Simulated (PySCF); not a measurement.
# CoBr₆ (-2): ligand-field states, part 2 of 3

PySCF 2.14.0. Atoms count from 0. The steps go on from the part before.

## 5. Ligand-field states: state-averaged CASSCF (polar angle and twist at [54.7356, 45]°) in water

The job: settings as JSON, then the geometry in Å.

```
{"job": {"kind": "lf", "basis": {"metal": "x2c-TZVPall", "ligand": "x2c-SVPall"}, "nevpt": true, "solvent": "water", "reuse": true}, "charge": -2, "metal": "Co", "open_shell": "d5"}
Co     0.000000     0.000000     0.000000
Br     1.802883    -0.746779     1.379867
Br    -0.254712     1.934732     1.379867
Br    -1.548171    -1.187953     1.379867
Br     1.802883     0.746779    -1.379867
Br    -1.548171     1.187953    -1.379867
Br    -0.254712    -1.934732    -1.379867
```

Method: state-averaged CASSCF of the metal d shell, SC-NEVPT2 on the averaged canonical orbitals, state-interaction spin-orbit coupling.

Standard output:

```text
basis functions 240, electrons 239, active (5e, 5o)
start from the orbitals of the previous structure
stage 1: DIIS on the effective Fock matrix, level shift 0.30
cycle   1  E = -17008.1968371091  dE = -1.701e+04  max|g| = 2.755e+00
cycle   2  E = -17014.3853916484  dE = -6.189e+00  max|g| = 5.465e-01
cycle   3  E = -17014.6379641481  dE = -2.526e-01  max|g| = 1.341e+00
cycle   4  E = -17014.9682342056  dE = -3.303e-01  max|g| = 4.879e-01
cycle   5  E = -17014.8285227555  dE =  1.397e-01  max|g| = 7.269e-01
cycle   6  E = -17013.1315738237  dE =  1.697e+00  max|g| = 1.490e+00
cycle   7  E = -17011.8759665419  dE =  1.256e+00  max|g| = 1.961e+00
cycle   8  E = -17012.0702720030  dE = -1.943e-01  max|g| = 1.899e+00
cycle   9  E = -17012.4098711274  dE = -3.396e-01  max|g| = 1.768e+00
cycle  10  E = -17012.5443695188  dE = -1.345e-01  max|g| = 1.736e+00
...
cycle  34  E = -17015.8874564464  dE = -1.176e-05  max|g| = 8.515e-04
cycle  35  E = -17015.8874644289  dE = -7.982e-06  max|g| = 5.860e-04
cycle  36  E = -17015.8874656847  dE = -1.256e-06  max|g| = 4.224e-04
cycle  37  E = -17015.8874662812  dE = -5.966e-07  max|g| = 1.456e-04
cycle  38  E = -17015.8874663916  dE = -1.104e-07  max|g| = 1.266e-04
cycle  39  E = -17015.8874664590  dE = -6.737e-08  max|g| = 8.592e-05
cycle  40  E = -17015.8874664661  dE = -7.123e-09  max|g| = 3.279e-05
cycle  41  E = -17015.8874664684  dE = -2.303e-09  max|g| = 2.277e-05
cycle  42  E = -17015.8874664689  dE = -5.202e-10  max|g| = 1.294e-05
cycle  43  E = -17015.8874664691  dE = -1.237e-10  max|g| = 1.596e-05
cycle  44  E = -17015.8874664692  dE = -1.346e-10  max|g| = 4.332e-06
converged average energy = -17015.8874664692

 mult deg   label        CASSCF/cm-1   NEVPT2/cm-1
   2   2   2E                  0.0           0.0
   4   2   4E             -37826.0        3528.3
   2   1   2A1             -3822.6        3986.5
   4   1   4A2            -38687.0        4441.5
   2   2   2E              51117.8        8862.2
   2   2   2E             -29825.5       10903.4
   4   1   4A1            -34252.4       11471.0
   4   2   4E             -33075.5       12442.3
   2   1   2A2            -30498.5       12629.5
   2   1   2A1            -25563.3       15252.4
   2   1   2A2            -24490.9       22728.8
   2   1   2A1            -23372.3       29913.2
   6   1   6A1            -57051.8       32005.5
   2   2   2E             -24459.8       33768.3
   2   2   2E             -19740.4       33872.5
   2   2   2E             -22859.9       34324.8
   2   1   2A2            -19525.0       35253.3
   2   1   2A1             -9427.2       36068.8
   2   1   2A1             12947.3       36521.9
   2   2   2E             -23143.6       40138.1
   4   2   4E             -39096.6       42073.5
   2   2   2E             -19858.2       42791.8
   4   1   4A1            -40666.7       42975.8
   2   2   2E              14408.3       43271.6
   2   2   2E              -3475.2       44770.6
   4   1   4A2            -30364.0       46148.6
   2   2   2E             -20329.3       47758.8
   2   2   2E             -17213.6       47785.9
   2   1   2A1              -323.7       48784.9
   2   1   2A1            -31688.6       49452.4
   2   2   2E               9999.0       51031.8
   2   1   2A1             18497.3       51468.4
   2   1   2A1            -20760.2       51874.7
   4   2   4E             -27443.3       52468.6
   2   2   2E             -16164.1       52984.8
   4   2   4E             -28230.5       53387.4
   4   1   4A1            -27230.3       53786.6
   2   1   2A1            -17971.9       54163.7
   2   2   2E              20670.1       54367.0
   4   1   4A1              8078.7       55073.7
   2   1   2A1            -15872.4       55266.6
   2   1   2A2            -15006.1       57352.9
   2   2   2E             -15527.4       57430.1
   4   2   4E               9324.2       57493.5
   2   1   2A2            -16414.4       57525.8
   2   1   2A1             30871.5       58156.2
   4   1   4A2              3793.0       59398.2
   2   1   2A2             31620.5       60046.2
   2   2   2E              -1754.0       60498.5
   2   2   2E              31416.1       61117.8
   4   2   4E               4009.2       61239.0
   2   2   2E              -8764.1       61921.3
   2   1   2A2            -15673.9       62289.8
   2   2   2E             -16200.2       62383.8
   2   2   2E              12793.6       62910.1
   2   1   2A2             12520.3       63853.5
   2   1   2A2             -3526.7       64590.7
   4   1   4A2            -15241.4       65630.8
   2   1   2A1             23966.6       65721.6
   2   2   2E              24635.6       66777.0

spin-orbit levels / cm-1
      0.00  x2  2E 1.00
    237.67  x2  2E 1.00
   3456.66  x2  4E 1.00
   3581.13  x2  4E 0.99
   3697.11  x2  4E 0.95 2A1 0.04
   3815.29  x2  4E 0.91 2A1 0.08
   4163.01  x2  2A1 0.87 4E 0.12
   4566.39  x2  4A2 0.99
   4580.31  x2  4A2 0.98
   8975.51  x2  2E 1.00
   8999.51  x2  2E 1.00
  10888.75  x2  2E 0.99
  11145.51  x2  2E 0.98
  11580.19  x2  4A1 0.98
  11605.97  x2  4A1 0.99
  12564.03  x2  4E 0.89 2A2 0.09
  12579.30  x2  4E 1.00
  12580.45  x2  4E 0.99
  12582.15  x2  4E 0.99
  12789.71  x2  2A2 0.89 4E 0.10
  15400.57  x2  2A1 0.99
  22871.72  x2  2A2 1.00
  30048.06  x2  2A1 1.00
  32134.51  x2  6A1 1.00
  32134.69  x2  6A1 1.00
  32135.07  x2  6A1 1.00
  33853.35  x2  2E 0.60 2E 0.34 2E 0.06
  33876.86  x2  2E 0.94 2E 0.04
  33936.56  x2  2E 0.61 2E 0.38
  34033.43  x2  2E 0.94
```

Wall time 1.8 min (1 thread of Arm Neoverse V1, shared host); peak memory 0.78 GiB.

Warnings kept with the result: an active orbital is not mainly the metal shell.

An active orbital is only 46 % metal, under the run's own bar for a metal shell, so levels, ζ, ground spin and magnetism of this run may not be those of the metal's shell and are not read here.

## 6. Ligand-field states: state-averaged CASSCF (polar angle and twist at [52, 30]°) in water

The job: settings as JSON, then the geometry in Å.

```
{"job": {"kind": "lf", "basis": {"metal": "x2c-TZVPall", "ligand": "x2c-SVPall"}, "nevpt": true, "solvent": "water", "reuse": true}, "charge": -2, "metal": "Co", "open_shell": "d5"}
Co     0.000000     0.000000     0.000000
Br     1.819172    -0.487446     1.471431
Br    -0.487446     1.819172     1.471431
Br    -1.331727    -1.331727     1.471431
Br     1.819172     0.487446    -1.471431
Br    -1.331727     1.331727    -1.471431
Br    -0.487446    -1.819172    -1.471431
```

Method: state-averaged CASSCF of the metal d shell, SC-NEVPT2 on the averaged canonical orbitals, state-interaction spin-orbit coupling.

Standard output:

```text
basis functions 240, electrons 239, active (5e, 5o)
start from the orbitals of the previous structure
stage 1: DIIS on the effective Fock matrix, level shift 0.30
cycle   1  E = -17008.6141473976  dE = -1.701e+04  max|g| = 2.895e+00
cycle   2  E = -17014.7895354857  dE = -6.175e+00  max|g| = 8.042e-01
cycle   3  E = -17015.3328119472  dE = -5.433e-01  max|g| = 7.347e-01
cycle   4  E = -17015.2939426201  dE =  3.887e-02  max|g| = 1.608e-01
cycle   5  E = -17015.2695379784  dE =  2.440e-02  max|g| = 1.089e-01
cycle   6  E = -17015.2133660878  dE =  5.617e-02  max|g| = 1.623e-01
cycle   7  E = -17015.1963171000  dE =  1.705e-02  max|g| = 1.963e-01
cycle   8  E = -17015.1917701307  dE =  4.547e-03  max|g| = 3.377e-01
cycle   9  E = -17015.1629579403  dE =  2.881e-02  max|g| = 3.804e-01
cycle  10  E = -17015.1297143716  dE =  3.324e-02  max|g| = 4.464e-01
cycle  11  E = -17015.1214926211  dE =  8.222e-03  max|g| = 3.422e-01
cycle  12  E = -17015.1592569912  dE = -3.776e-02  max|g| = 2.615e-01
cycle  13  E = -17015.1609856293  dE = -1.729e-03  max|g| = 2.924e-01
cycle  14  E = -17015.1584088392  dE =  2.577e-03  max|g| = 3.675e-01
cycle  15  E = -17015.1845608564  dE = -2.615e-02  max|g| = 2.368e-01
stage 2: quasi-Newton rotations from the point of smallest gradient
cycle  17  E = -17015.3665793749  dE = -9.704e-02  max|g| = 9.018e-02
cycle  18  E = -17015.4031614767  dE = -3.658e-02  max|g| = 2.065e-01
cycle  20  E = -17015.5124305826  dE = -1.093e-01  max|g| = 2.173e-01
cycle  21  E = -17015.6747131638  dE = -1.623e-01  max|g| = 1.965e-01
cycle  24  E = -17015.7227238183  dE = -4.801e-02  max|g| = 1.130e-01
cycle  25  E = -17015.8040344542  dE = -8.131e-02  max|g| = 1.723e-01
cycle  26  E = -17015.8485789356  dE = -4.454e-02  max|g| = 6.530e-02
cycle  27  E = -17015.8636921574  dE = -1.511e-02  max|g| = 5.112e-02
cycle  28  E = -17015.8670682508  dE = -3.376e-03  max|g| = 1.760e-02
cycle  29  E = -17015.8672497846  dE = -1.815e-04  max|g| = 1.461e-02
cycle  30  E = -17015.8678678192  dE = -6.180e-04  max|g| = 3.112e-03
cycle  31  E = -17015.8678908629  dE = -2.304e-05  max|g| = 9.375e-04
cycle  32  E = -17015.8678950214  dE = -4.159e-06  max|g| = 3.821e-04
cycle  33  E = -17015.8678955888  dE = -5.673e-07  max|g| = 9.866e-05
cycle  34  E = -17015.8678956760  dE = -8.727e-08  max|g| = 7.159e-05
cycle  35  E = -17015.8678956864  dE = -1.040e-08  max|g| = 4.891e-05
cycle  36  E = -17015.8678956886  dE = -2.219e-09  max|g| = 1.647e-05
cycle  37  E = -17015.8678956890  dE = -3.747e-10  max|g| = 1.185e-05
cycle  38  E = -17015.8678956891  dE = -8.731e-11  max|g| = 7.207e-06
converged average energy = -17015.8678956891

 mult deg   label        CASSCF/cm-1   NEVPT2/cm-1
   2   2   2E                  0.0           0.0
   4   1   4A2            -36209.9       24654.3
   2   1   2A1             -4672.1       25726.5
   4   1   4A1            -32648.0       27337.9
   2   2   2E             -26195.6       30218.1
   2   1   2A1            -25673.0       31813.3
   2   1   2A2            -27071.3       31990.6
   4   2   4E             -35113.5       37051.0
   4   2   4E             -26191.5       39859.3
   2   1   2A1            -20319.5       42905.0
   2   1   2A1             -7909.1       43056.8
   2   2   2E             -17175.9       43129.5
   4   2   4E             -34678.0       43355.5
   4   2   4E             -28543.9       43797.6
   2   1   2A2            -21632.4       44444.8
   6   1   6A1            -53523.6       45660.0
   2   1   2A1             11293.1       47433.2
   2   2   2E             -15551.4       48014.2
   2   2   2E             -16233.5       48608.2
   2   1   2A2            -16190.2       50819.5
   2   2   2E             -14199.3       51622.4
   4   1   4A1            -36295.1       56694.6
   2   2   2E             -22141.9       59009.7
   2   2   2E             -18264.2       59076.0
   4   1   4A2            -26128.3       60055.4
   2   1   2A2            -15196.6       60191.2
   2   2   2E             -19017.2       60579.3
   2   1   2A1            -17956.7       61562.8
   2   1   2A1            -26773.9       61585.9
   2   1   2D              48751.2       64492.3
   2   1   2D              48742.7       64562.2
   2   1   2A2             -5073.2       65496.6
   2   2   2E              -2069.3       65693.9
   4   1   4A1              5836.4       65830.8
   2   1   2A1             29139.2       66060.4
   2   2   2E             -12706.1       66866.5
   4   2   4E             -24010.6       67025.1
   2   1   2A1             15255.8       67307.8
   2   2   2E              10724.8       67418.2
   2   1   2A2             29920.7       67531.9
   2   1   2A1            -11511.6       67541.4
   2   1   2A1            -14772.9       67988.6
   2   2   2E              17263.5       68073.7
   4   1   4A2              3467.4       68345.5
   4   1   4F              10057.5       69006.7
   4   1   4F              10049.1       69007.1
   2   2   2E               2717.7       69058.3
   4   1   4A1            -23747.8       69299.0
   2   2   2E             -11633.9       69661.9
   4   2   4E               3065.6       70082.7
   2   2   2E              22138.2       70133.3
   2   2   2E              29009.9       71474.7
   2   1   2A2            -10623.9       71634.8
   2   2   2E              13003.9       72690.3
   2   2   2E             -12929.9       72920.8
   4   1   4A2            -17199.3       73621.3
   2   2   2E              -7259.0       73647.9
   2   2   2E              24216.5       73844.9
   2   2   2E              22495.1       74754.6
   2   1   2A1             21396.4       75120.6

spin-orbit levels / cm-1
      0.00  x2  2E 1.00
    300.29  x2  2E 1.00
  24788.45  x2  4A2 1.00
  24791.85  x2  4A2 1.00
  25873.94  x2  2A1 1.00
  27480.03  x2  4A1 1.00
  27496.04  x2  4A1 1.00
  30218.77  x2  2E 1.00
  30499.86  x2  2E 0.99
  31845.53  x2  2A1 0.70 2A2 0.29
  32268.31  x2  2A2 0.70 2A1 0.30
  37070.49  x2  4E 0.99
  37145.45  x2  4E 1.00
  37222.09  x2  4E 1.00
  37299.40  x2  4E 1.00
  40000.84  x2  4E 1.00
  40003.14  x2  4E 0.99
  40007.46  x2  4E 0.99
  40018.65  x2  4E 1.00
  42945.16  x2  2E 0.45 2A1 0.35 4E 0.13
  43020.90  x2  2A1 0.57 2E 0.26 4E 0.14
  43171.15  x2  2A1 0.93 4E 0.05
  43263.70  x2  2E 0.63 4E 0.30 4E 0.07
  43392.67  x2  4E 0.79 2E 0.17 4E 0.03
  43502.33  x2  4E 0.70 2E 0.25 4E 0.05
  43585.66  x2  4E 0.95
  43736.56  x2  4E 0.92 2A1 0.04
  43886.73  x2  4E 0.92 2A2 0.05
  43965.15  x2  4E 0.96
  44037.70  x2  4E 0.87 2E 0.12
```

It took 95 s on 1 thread of Arm Neoverse V1, shared host; peak memory 0.79 GiB.

Warnings kept with the result: an active orbital is not mainly the metal shell.

An active orbital is only 46 % metal, under the run's own bar for a metal shell, so levels, ζ, ground spin and magnetism of this run may not be those of the metal's shell and are not read here.

## 7. Ligand-field states: state-averaged CASSCF (polar angle and twist at [50, 15]°) in water

The job: settings as JSON, then the geometry in Å.

```
{"job": {"kind": "lf", "basis": {"metal": "x2c-TZVPall", "ligand": "x2c-SVPall"}, "nevpt": true, "solvent": "water", "reuse": true}, "charge": -2, "metal": "Co", "open_shell": "d5"}
Co     0.000000     0.000000     0.000000
Br     1.815183    -0.238973     1.536262
Br    -0.700635     1.691481     1.536262
Br    -1.114549    -1.452508     1.536262
Br     1.815183     0.238973    -1.536262
Br    -1.114549     1.452508    -1.536262
Br    -0.700635    -1.691481    -1.536262
```

Method: state-averaged CASSCF of the metal d shell, SC-NEVPT2 on the averaged canonical orbitals, state-interaction spin-orbit coupling.

Standard output:

```text
basis functions 240, electrons 239, active (5e, 5o)
start from the orbitals of the previous structure
stage 1: DIIS on the effective Fock matrix, level shift 0.30
cycle   1  E = -17009.2314258689  dE = -1.701e+04  max|g| = 3.314e+00
cycle   2  E = -17014.8029607603  dE = -5.572e+00  max|g| = 5.731e-01
cycle   3  E = -17015.5280728039  dE = -7.251e-01  max|g| = 2.242e-01
cycle   4  E = -17015.2700967319  dE =  2.580e-01  max|g| = 8.237e-01
cycle   5  E = -17015.6981709015  dE = -4.281e-01  max|g| = 1.065e-01
cycle   6  E = -17015.7791533754  dE = -8.098e-02  max|g| = 1.086e-01
cycle   7  E = -17015.6799083286  dE =  9.925e-02  max|g| = 2.372e-01
cycle   8  E = -17015.4554441432  dE =  2.245e-01  max|g| = 5.332e-01
cycle   9  E = -17015.0492851567  dE =  4.062e-01  max|g| = 8.046e-01
cycle  10  E = -17014.4617101290  dE =  5.876e-01  max|g| = 1.077e+00
cycle  11  E = -17013.8821675693  dE =  5.795e-01  max|g| = 1.290e+00
cycle  12  E = -17013.4270032929  dE =  4.552e-01  max|g| = 1.438e+00
cycle  13  E = -17013.0867159376  dE =  3.403e-01  max|g| = 1.544e+00
cycle  14  E = -17012.9292442788  dE =  1.575e-01  max|g| = 1.590e+00
cycle  15  E = -17012.8668141618  dE =  6.243e-02  max|g| = 1.607e+00
stage 2: quasi-Newton rotations from the point of smallest gradient
cycle  18  E = -17015.7438847415  dE = -4.571e-02  max|g| = 8.590e-02
cycle  19  E = -17015.7770798213  dE = -3.320e-02  max|g| = 1.891e-01
cycle  20  E = -17015.8154685913  dE = -3.839e-02  max|g| = 6.092e-02
cycle  21  E = -17015.8324361990  dE = -1.697e-02  max|g| = 2.977e-02
cycle  23  E = -17015.8398053488  dE = -7.369e-03  max|g| = 4.545e-02
cycle  24  E = -17015.8410603574  dE = -1.255e-03  max|g| = 9.514e-02
cycle  27  E = -17015.8478816355  dE = -6.821e-03  max|g| = 3.289e-02
cycle  28  E = -17015.8490762525  dE = -1.195e-03  max|g| = 3.642e-03
cycle  29  E = -17015.8491812065  dE = -1.050e-04  max|g| = 1.944e-03
cycle  30  E = -17015.8492160304  dE = -3.482e-05  max|g| = 1.155e-03
cycle  31  E = -17015.8492284747  dE = -1.244e-05  max|g| = 7.061e-04
cycle  32  E = -17015.8492357015  dE = -7.227e-06  max|g| = 5.586e-04
cycle  33  E = -17015.8492385043  dE = -2.803e-06  max|g| = 3.712e-04
cycle  34  E = -17015.8492394929  dE = -9.886e-07  max|g| = 1.766e-04
cycle  35  E = -17015.8492398874  dE = -3.946e-07  max|g| = 1.347e-04
cycle  36  E = -17015.8492400501  dE = -1.626e-07  max|g| = 9.591e-05
cycle  37  E = -17015.8492400986  dE = -4.859e-08  max|g| = 4.422e-05
cycle  38  E = -17015.8492401107  dE = -1.206e-08  max|g| = 1.357e-05
cycle  39  E = -17015.8492401139  dE = -3.169e-09  max|g| = 9.203e-06
converged average energy = -17015.8492401139

 mult deg   label        CASSCF/cm-1   NEVPT2/cm-1
   2   1   2A1                 0.0           0.0
   2   2   2E             -69939.3     1115193.4
   4   2   4E             -92576.2     1141623.0
   4   1   4A1           -101210.4     1158113.4
   4   1   4A2           -103406.5     1158386.4
   2   2   2E             -84363.2     1159309.2
   4   2   4E            -102490.7     1159440.3
   2   2   2E             -83424.7     1161825.0
   2   2   2E             -93022.2     1163731.3
   2   1   2A1            -77279.3     1164492.3
   2   1   2A2            -93494.8     1164877.4
   2   1   2A1            -94991.9     1166947.3
   6   1   6A1           -120537.4     1173613.6
   2   1   2A1            -86197.5     1175793.5
   2   1   2A2            -85130.7     1177180.8
   2   2   2E             -78987.0     1178925.3
   2   2   2E             -78794.2     1179541.4
   2   1   2A2            -76173.3     1179964.7
   2   1   2A1            -73849.8     1180216.0
   2   2   2E             -84992.6     1180890.1
   4   2   4E            -101349.2     1181303.9
   2   1   2A1            -88386.0     1183816.2
   4   1   4A1           -102526.5     1184928.4
   2   1   2A1            -77893.4     1184951.9
   2   1   2A2            -89110.8     1185582.7
   2   1   2A1            -92717.4     1186655.6
   2   1   2A2            -82992.8     1187056.5
   2   1   2A1            -57512.3     1187645.8
   4   1   4A2            -93532.4     1189003.1
   2   1   2A1            -59772.3     1189717.3
   2   2   2E             -42602.9     1189745.8
   4   2   4E             -96815.9     1190532.0
   2   1   2A1            -42579.9     1192176.5
   2   1   2A2            -77484.8     1192400.0
   2   1   2A2            -42219.0     1193071.2
   2   2   2E             -68948.5     1193419.6
   4   1   4A2            -66932.8     1193738.5
   2   1   2A1            -82325.7     1193957.9
   4   1   4A1            -66279.6     1193988.8
   2   2   2E             -89922.7     1194753.4
   4   2   4E             -90886.4     1194943.5
   2   2   2E             -80549.8     1195133.1
   4   2   4E             -68109.5     1195937.1
   4   1   4F             -59314.2     1196268.9
   4   1   4F             -59337.6     1196321.6
   2   2   2E             -81154.7     1196641.2
   4   1   4A2            -88217.0     1196726.1
   4   1   4A1            -90766.9     1197690.7
   2   2   2E             -59745.7     1197994.1
   2   2   2E             -85972.3     1198081.2
   2   2   2E             -79871.9     1198092.4
   2   2   2E             -57272.0     1198410.2
   2   2   2E             -48771.9     1198630.8
   2   2   2E             -77771.2     1199688.9
   2   1   2A2            -58694.7     1199779.9
   2   1   2A1            -51921.4     1202077.7
   2   2   2E             -47759.3     1202434.8
   2   2   2E             -47196.8     1203823.5
   2   2   2E             -50469.8     1203939.4
   2   2   2E             -64032.4     1205213.6

spin-orbit levels / cm-1
      0.00  x2  2A1 1.00
1114918.30  x2  2E 1.00
1115460.03  x2  2E 1.00
1141486.33  x2  4E 1.00
1141568.34  x2  4E 1.00
1141657.11  x2  4E 1.00
1141752.06  x2  4E 1.00
1158081.59  x2  4A1 0.93 4A2 0.07
1158094.94  x2  4A1 0.99
1158370.67  x2  4A2 0.99
1158399.35  x2  4A2 0.93 4A1 0.07
1159108.41  x2  2E 0.87 4E 0.13
1159132.55  x2  4E 0.99
1159221.93  x2  4E 0.67 2E 0.33
1159547.90  x2  2E 0.66 4E 0.33
1159589.53  x2  4E 0.87 2E 0.12
1159728.87  x2  4E 1.00
1161717.82  x2  2E 0.99
1161931.29  x2  2E 0.99
1163582.67  x2  2E 1.00
1163864.55  x2  2E 0.98
1164489.16  x2  2A1 0.96
1164871.94  x2  2A2 0.96
1166977.53  x2  2A1 0.99
1173600.80  x2  6A1 1.00
1173604.31  x2  6A1 1.00
1173611.30  x2  6A1 1.00
1175779.26  x2  2A1 0.99
1177184.83  x2  2A2 0.99
1178827.40  x2  2E 0.97
```

Wall time 97 s (1 thread of Arm Neoverse V1, shared host); peak memory 0.79 GiB.

Warnings kept with the result: an active orbital is not mainly the metal shell.

An active orbital is only 47 % metal, under the run's own bar for a metal shell, so levels, ζ, ground spin and magnetism of this run may not be those of the metal's shell and are not read here.

(Part 2 of 3 ends here.)
